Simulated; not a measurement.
**GaCl (SMILES [Cl][Ga]) at HSE06/cc-pVTZ**

Aim: the electronic atomisation energy of GaCl at HSE06/cc-pVTZ, from 3 runs. 

The results are computed with an electronic-structure code.

31 further runs of the same task are left out: 31 set aside as unsound or not needed.

### Step 1. The structure to begin with

GaCl has 2 atoms, charge 0, and is taken as a singlet. SMILES: `[Cl][Ga]`. Geometry: relaxed at PBE0-D4/def2-TZVP.

Bond lengths: Cl1–Ga2 2.216 Å.

### Step 2. A single-point energy at HSE06/cc-pVTZ

in.yaml

```yaml
crystal:
  periodic: [false, false, false]
  atoms:
    - {symbol: Cl, position_ang: [-0.000000, 0.000000, -0.023560]}
    - {symbol: Ga, position_ang: [0.000000, -0.000000, 2.192160]}
basis:
  gaussian: {orbitals: cc-pVTZ}
hamiltonian: {xc: hse06}
accuracy: high
output: {orbitals: {seedname: orbitals}}
```

Launch:

```sh
$ dft run in.yaml --threads 1 --pin off --max-ram 3480MiB --events-out events.jsonl --progress --plain --runs-dir runs
```

Log:

```text
Warning: RAYON_NUM_THREADS=1 ignored (pool sized by the plan → 1); use --threads N
Functional definition: HSE06
  name "HSE06"
  parameter a = 0.25
  parameter omega = 0.11/bohr
  exchange = pbe_x - a*pbe_x_sr(omega) + a*exact_x_sr(omega)
  correlation = pbe_c
1035 factors; integrals over basis functions are off by at most 4.2e-9 eV
82 factors; integrals over basis functions are off by at most 1.0e-9 eV
mean field evaluation 1: about -64891.7081 eV, gradient 2.0e1 eV
mean field evaluation 2: about -64889.6943 eV, gradient 3.3e1 eV
mean field evaluation 4: about -64892.6817 eV, gradient 9.3e-1 eV
mean field evaluation 8: about -64892.7058 eV, gradient 5.3e-2 eV
mean field evaluation 16: about -64892.7058 eV, gradient 1.5e-6 eV
mean field -64892.70576836 eV, -2384.7629511315 hartree, gradient 1.6e-8 eV, S^2 0.000000; 0 other end points of the search recorded, 0 dependent functions left out
reference -64892.70577072 eV, -2384.7629512181 hartree; 24, 24 occupied and 53, 53 virtual orbitals, 1035 factors
Total energy: -64892.70577072 eV, -2384.7629512181 hartree
```

Wall time 4.5 s (1 thread of Arm Neoverse V2, shared host); peak memory 0.18 GiB.

### Step 3. The Cl atom, same level

job.yaml

```yaml
crystal:
  periodic: [false, false, false]
  atoms:
    - symbol: Cl
      position_ang: [0.000000, 0.000000, 0.000000]
basis:
  gaussian:
    orbitals: cc-pVTZ
magnetization:
  spin_polarized: true
  initial_magnetization: 1
hamiltonian:
  xc: hse06
accuracy: high
```

Run the same way, it converges to -459.99736 Eh (log not shown).

### Step 4. The Ga atom, same level

input.yaml

```yaml
crystal:
  periodic: [false, false, false]
  atoms:
    - {symbol: Ga, position_ang: [0.000000, 0.000000, 0.000000]}
basis:
  gaussian:
    orbitals: cc-pVTZ
magnetization:
  spin_polarized: true
  initial_magnetization: 1
hamiltonian:
  xc: hse06
accuracy: high
```

Launch:

```sh
$ dft run input.yaml --threads 1 --pin off --max-ram 3480MiB --events-out events.jsonl --progress --plain --runs-dir runs
```

Log:

```text
Warning: RAYON_NUM_THREADS=1 ignored (pool sized by the plan → 1); use --threads N
[... 6 set-up lines as earlier in the session ...]
448 factors; integrals over basis functions are off by at most 3.6e-9 eV
65 factors; integrals over basis functions are off by at most 1.5e-9 eV
mean field evaluation 1: about -52370.6167 eV, gradient 6.1e0 eV
mean field evaluation 2: about -52370.6542 eV, gradient 5.4e0 eV
mean field evaluation 4: about -52370.7185 eV, gradient 3.5e-1 eV
mean field evaluation 8: about -52370.7185 eV, gradient 3.2e-3 eV
mean field evaluation 16: about -52370.6299 eV, gradient 2.5e0 eV
mean field evaluation 32: about -52370.7185 eV, gradient 1.4e-3 eV
mean field -52370.71849580 eV, -1924.5884065726 hartree, gradient 5.7e-8 eV, S^2 0.753732; 1 other end points of the search recorded, 0 dependent functions left out
reference -52370.71849799 eV, -1924.5884066530 hartree; 16, 15 occupied and 27, 28 virtual orbitals, 448 factors
Total energy: -52370.71849799 eV, -1924.5884066530 hartree
```

Wall time 3.9 s (1 thread of Arm Neoverse V2, shared host); peak memory 0.11 GiB.

### Step 5. Results

At HSE06/cc-pVTZ:

```
                     quantity           value
       molecule: total energy  -2384.76295 Eh
        molecule: HOMO energy        -7.09 eV
        molecule: LUMO energy        -2.05 eV
      molecule: HOMO–LUMO gap         5.04 eV
        Cl atom: total energy   -459.99736 Eh
                Cl atom: ⟨S²⟩           0.754
        Ga atom: total energy  -1924.58841 Eh
                Ga atom: ⟨S²⟩           0.754
electronic atomisation energy        4.821 eV
```

Taking the molecule apart into free atoms costs 4.82 eV (111 kcal/mol), before zero-point energy and without spin-orbit coupling.
